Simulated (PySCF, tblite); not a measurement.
# C₃H₄F₂GeSe+ (doublet): geometry, infrared bands and EPR parameters

Aim: predict the infrared bands and EPR parameters of C₃H₄F₂GeSe+ (doublet) (`FC1(F)C=[CH][GeH2][Se+]1`).

Computed with tblite 0.8.0 and PySCF 2.14.0, with density-fitted response routines of our own, on a single molecule in the gas phase. Atoms count from 0, in the outputs and in this text.

## (1) The starting structure

11 atoms, charge 1, multiplicity 2; geometry from: force field or distance geometry start.

Bonds of the start (Å): F0–C1 1.41, C1–F2 1.38, C1–C3 1.46, C3–C4 1.28, C4–Ge5 1.91, Ge5–Se6 2.40, Se6–C1 1.96, C3–H7 1.14, C4–H8 1.12, Ge5–H9 1.54, Ge5–H10 1.52.

## (2) Relaxing the molecule with GFN2-xTB

Job settings and geometry (Å):

```
{"job": {"kind": "relax", "xc": "GFN2-xTB", "basis": "xTB"}, "charge": 1, "multiplicity": 2}
F     -1.217300    -1.468100    -1.077800
C     -1.219300    -0.792000     0.155900
F     -2.441900    -0.941600     0.787900
C     -0.936800     0.609200    -0.137700
C      0.248000     1.088300    -0.207200
Ge     1.713800    -0.109200     0.066100
Se     0.206000    -1.526300     1.288800
H     -1.826200     1.304100    -0.288500
H      0.454400     2.161000    -0.442000
H      2.784500     0.473500     1.010700
H      2.240200    -0.796200    -1.182100
```

Command:

```
$ OMP_NUM_THREADS=1 python probes_run.py task.json out
```

This one command runs all jobs of the session in turn.

Standard output:

```text
step      E/eV     max force
  0    -612.19975    4.198
  1    -612.44855    2.993
  2    -612.57306    1.046
  3    -612.61737    0.634
  4    -612.64532    0.529
  5    -612.65838    0.345
  6    -612.66700    0.268
  7    -612.67485    0.352
  8    -612.68118    0.280
  9    -612.68650    0.195
 10    -612.69059    0.167
 11    -612.69355    0.187
 12    -612.69551    0.145
 13    -612.69686    0.104
 14    -612.69782    0.090
 15    -612.69870    0.097
 16    -612.69963    0.101
 17    -612.70044    0.081
 18    -612.70097    0.068
 19    -612.70128    0.045
 20    -612.70148    0.037
 21    -612.70164    0.033
 22    -612.70176    0.030
 23    -612.70187    0.029
 24    -612.70200    0.032
 25    -612.70214    0.034
 26    -612.70226    0.031
 27    -612.70234    0.029
 28    -612.70244    0.031
 29    -612.70258    0.034
 30    -612.70276    0.045
 31    -612.70296    0.049
 32    -612.70320    0.045
 33    -612.70349    0.052
 34    -612.70385    0.060
 35    -612.70423    0.057
 36    -612.70455    0.052
 37    -612.70479    0.057
 38    -612.70505    0.050
 39    -612.70537    0.048
 40    -612.70574    0.056
 41    -612.70611    0.072
 42    -612.70653    0.078
 43    -612.70709    0.078
 44    -612.70787    0.095
 45    -612.70882    0.117
 46    -612.70970    0.103
 47    -612.71030    0.060
 48    -612.71074    0.061
 49    -612.71095    0.116
 50    -612.71168    0.087
 51    -612.71218    0.058
 52    -612.71315    0.061
 53    -612.71358    0.086
 54    -612.71464    0.134
 55    -612.71552    0.087
 56    -612.71636    0.140
 57    -612.71698    0.068
 58    -612.71752    0.055
 59    -612.71784    0.062
 60    -612.71811    0.034
 61    -612.71835    0.034
 62    -612.71859    0.037
 63    -612.71875    0.040
 64    -612.71900    0.044
 65    -612.71924    0.042
 66    -612.71959    0.051
 67    -612.71988    0.051
 68    -612.72026    0.044
 69    -612.72058    0.050
 70    -612.72092    0.037
 71    -612.72111    0.054
 72    -612.72122    0.026
 73    -612.72129    0.024
 74    -612.72136    0.024
 75    -612.72141    0.019
 76    -612.72146    0.017
 77    -612.72150    0.012
 78    -612.72152    0.008
```

Step by step: (not every step is listed)

```csv
step,energy from step 0 (eV),largest force (eV/Å)
0,0.0000,4.1980
1,-0.2488,2.9933
2,-0.3733,1.0460
3,-0.4176,0.6337
4,-0.4456,0.5294
5,-0.4586,0.3454
6,-0.4673,0.2685
7,-0.4751,0.3522
8,-0.4814,0.2802
14,-0.4981,0.0899
20,-0.5017,0.0369
26,-0.5025,0.0315
32,-0.5035,0.0450
38,-0.5053,0.0499
44,-0.5081,0.0951
50,-0.5119,0.0872
56,-0.5166,0.1399
62,-0.5188,0.0365
68,-0.5205,0.0441
73,-0.5215,0.0239
74,-0.5216,0.0241
75,-0.5217,0.0190
76,-0.5217,0.0166
77,-0.5217,0.0122
78,-0.5218,0.0083
```

Distances of close pairs at the start and the end, largest changes first:

```csv
bond,before (Å),after (Å),change (Å)
C1–Se6,1.963,2.064,+0.101
F0–C1,1.407,1.333,-0.074
C4–Ge5,1.912,1.970,+0.058
C3–H7,1.139,1.085,-0.053
C1–F2,1.384,1.334,-0.051
C3–C4,1.280,1.323,+0.043
C1–C3,1.459,1.497,+0.038
C4–H8,1.117,1.081,-0.037
```

The end geometry stands in the next job.

## (3) Harmonic vibrations with GFN2-xTB

Job settings and geometry (Å):

```
{"job": {"kind": "ir", "xc": "GFN2-xTB", "basis": "xTB"}, "charge": 1, "multiplicity": 2}
F     -1.919021    -1.449171    -0.791552
C     -1.287885    -0.753258     0.153876
F     -2.039760    -0.784199     1.255011
C     -0.961244     0.642030    -0.278660
C      0.268522     1.124486    -0.349305
Ge     1.770993    -0.054510     0.133990
Se     0.344944    -1.920222     0.634433
H     -1.847417     1.217601    -0.526426
H      0.446573     2.142475    -0.665193
H      2.528820     0.301634     1.386772
H      2.700900    -0.464196    -0.978908
```

Standard output:

```text
mode    cm-1     km/mol
  1      17.0      1.25
  2     178.2      0.99
  3     188.3      7.59
  4     210.3      0.94
  5     217.6      0.30
  6     243.5      1.02
  7     341.6      6.92
  8     412.5     10.19
  9     441.9     12.11
 10     460.2      3.02
 11     504.6     15.95
 12     535.5     42.49
 13     577.5     86.00
 14     648.5     28.88
 15     749.5     48.36
 16     772.4     42.17
 17     891.2      0.69
 18     898.2    204.80
 19    1061.2    256.92
 20    1096.3     56.67
 21    1132.9     61.73
 22    1217.4     72.35
 23    1644.3      5.36
 24    1921.2     24.17
 25    1966.8    110.55
 26    3025.6     25.85
 27    3057.1     19.04
```

Which atoms move in the most intense modes:

```csv
cm⁻¹,km/mol,atoms
578,86.0,"C1 24 %, F0 16 %, F2 16 %, C4 12 %"
750,48.4,"H10 47 %, H9 47 %"
898,204.8,"C1 38 %, C3 26 %, H8 15 %"
1061,256.9,"C1 68 %, F2 16 %, F0 14 %"
1096,56.7,"H8 53 %, H7 19 %, C1 16 %"
1133,61.7,"C1 50 %, H7 33 %"
1217,72.3,"H7 36 %, H8 20 %, C3 16 %, C4 14 %"
1967,110.5,"H9 51 %, H10 48 %"
```

## (4) g tensor and hyperfine couplings: B3LYP/def2-TZVP-core+pcH-1

Settings changed since step 3:

```diff
@@ -1,2 +1,2 @@
-{"job": {"kind": "ir", "xc": "GFN2-xTB", "basis": "xTB"}, "charge": 1, "multiplicity": 2}
+{"job": {"kind": "epr", "basis": "pcH-1"}, "charge": 1, "multiplicity": 2}
 F     -1.919021    -1.449171    -0.791552
```

Level: UKS B3LYP, def2-TZVP-core on Ge Se, pcH-1 on C F H, non-relativistic, mean-field spin-orbit, GIAO.

Standard output:

```text
UKS, coarse grid
  cycle   1  E = -4794.54053897  |g| = 2.05e+00
  cycle   2  E = -4794.00857025  |g| = 1.62e+00
  cycle   3  E = -4794.46159988  |g| = 8.50e-01
  cycle   4  E = -4794.74425165  |g| = 2.11e-01
  cycle   5  E = -4794.75919853  |g| = 1.16e-01
  cycle   6  E = -4794.76623595  |g| = 3.57e-02
  cycle   7  E = -4794.76672943  |g| = 1.30e-02
  cycle   8  E = -4794.76687869  |g| = 6.42e-03
  cycle   9  E = -4794.76690988  |g| = 2.73e-03
  cycle  10  E = -4794.76691638  |g| = 1.10e-03
  cycle  11  E = -4794.76691516  |g| = 6.99e-04
UKS, final grid
  cycle   1  E = -4794.76698099  |g| = 4.66e-04
  cycle   2  E = -4794.76698076  |g| = 8.37e-04
  cycle   3  E = -4794.76698112  |g| = 9.64e-05
  cycle   4  E = -4794.76698113  |g| = 6.37e-05
  cycle   5  E = -4794.76698113  |g| = 1.77e-05
E = -4794.76698113 Eh   <S^2> = 0.7537 (exact 0.7500)
g shifts (ppm)      1          2          3
  rmc          -257       -257       -257
  gc            -28         67         59
  oz_so        1147      86450     212087
  total         861      86260     211889
hyperfine (MHz)  atom isotope    a_iso     a_fc   dipolar eigenvalues
    0   19F      18.28      21.22    -31.01    -27.41     58.42
    1   13C     -11.50     -11.56     -2.23      0.83      1.40
    2   19F      20.15      23.02    -32.45    -29.04     61.48
    3   13C      -2.10      -1.82     -0.69      0.27      0.43
    4   13C       0.07       0.33     -2.16     -0.88      3.04
    5  73Ge       8.52       9.24     -1.51     -0.34      1.86
    6  77Se      29.87     -10.80   -438.34   -419.56    857.91
    7    1H      -2.94      -2.95     -1.00     -0.97      1.97
    8    1H      -2.37      -2.42     -1.61     -0.84      2.45
    9    1H      49.58      49.56     -1.98     -1.58      3.56
   10    1H      49.08      49.07     -1.98     -1.58      3.56
```

Run time: 5.2 min. Hardware: 1 thread of Arm Neoverse V2, shared host; peak memory 1.1 GiB.

Principal g values 2.00318, 2.08858, 2.21421; g(iso) = 2.10199, against 2.00232 for a free electron.

Hyperfine couplings; where a row names several nuclei, a(iso) is their mean (it holds for fast rotation or exchange) and the dipolar term the largest among them:

```csv
nuclei,isotope,a(iso) (MHz),"a(iso) (G, at g = 2.0023)",largest dipolar term (MHz)
"H9, H10",1H,49.3,17.6,3.6
Se6,77Se,29.9,10.7,857.9
"F0, F2",19F,19.2,6.9,61.5
C1,13C,-11.5,-4.1,-2.2
Ge5,73Ge,8.5,3.0,1.9
H7,1H,-2.9,-1.0,2.0
H8,1H,-2.4,-0.8,2.4
C3,13C,-2.1,-0.7,-0.7
C4,13C,0.1,0.0,3.0
```

Mulliken spin populations:

```csv
atom,value (e)
F0,0.01
C1,-0.03
F2,0.01
C3,0.00
C4,0.02
Ge5,-0.03
Se6,0.98
H7,0.00
H8,0.00
H9,0.02
H10,0.02
```

In first order the couplings over 0.8 MHz of 1H, 19F give 36 distinct lines over 50.8 G, if the averaged nuclei exchange fast; the same motion can average rows kept apart here too.

Orbitals, density, ELF and potential are computed afterwards from the orbital file.

ELF in a plane through or near 7 of the atoms.

Ten even steps from ' ' (0.00) to '@' (1.00):
```
                                                        
                                                        
                                                        
                  ..==%%##==                            
                  ##@@@@@@@@::    ::++==..              
                  ##@@@@@@@@::  ::@@@@@@##::            
                  --##@@%%##==--##@@@@@@@@**            
                ..--****##==%%**==@@@@@@%%--            
            ....::==##%%::--%%::%%**##==..              
          ..::::::--::++**----++%%%%**..                
        ..::--..**==**..::  ..++%%==--::                
          ..--::--++----++====##++**::--                
          ..::::::..--##**==++##%%++--..                
            ......==**##::++--::**::..                  
                  --**++--##++::##--                    
                  ::++##==::--**%%++..                  
                  ..--**%%%%%%%%##==..                  
                      --**######==..                    
                          ....                          
                                                        
```
The map spans 10.4 Å across and 9.5 Å up, centred on the molecule. Atoms in the plane (x, y in Å): C1 (1.4, -0.6), C3 (0.9, 0.8), C4 (-0.4, 1.1), Ge5 (-1.7, -0.3), Se6 (-0.1, -2.1), H7 (1.7, 1.6), H8 (-0.7, 2.2).

On the surface of density 0.002 e/bohr³ the electrostatic potential runs from 3.04 V near F0 to 6.30 V near Ge5.

The spin density lies nearest to Se6 85 %.

## (5) Results

```
                                 quantity                    value
strongest single infrared mode (GFN2-xTB)    1061 cm⁻¹, 257 km/mol
             zero-point energy (GFN2-xTB)            34.9 kcal/mol
                           g(iso) (B3LYP)                  2.10199
                                     ⟨S²⟩       0.754 (exact 0.75)
       largest a(iso) (averaged by class)  1H on H9, H10, 49.3 MHz
```

What this shows: Over 78 steps the energy fell by 0.522 eV; of the close pairs, C1–Se6 changed most, 1.963 to 2.064 Å. All 27 modes are real, so the xTB geometry is a minimum. The strongest single mode, at 1061 cm⁻¹, moves mainly C1. GFN2-xTB is a fitted tight-binding method: band positions and strengths are rough. Its intensities can rank the bands wrongly. Most of the unpaired spin sits on Se6 (0.98 e). The isotropic g lies 99.7 ppt above the free-electron value. The hyperfine terms hold no scalar relativity, which the heavier nuclei need. The conformer search found further structures of the same energy, which may be mirror or relabelled copies of this one.
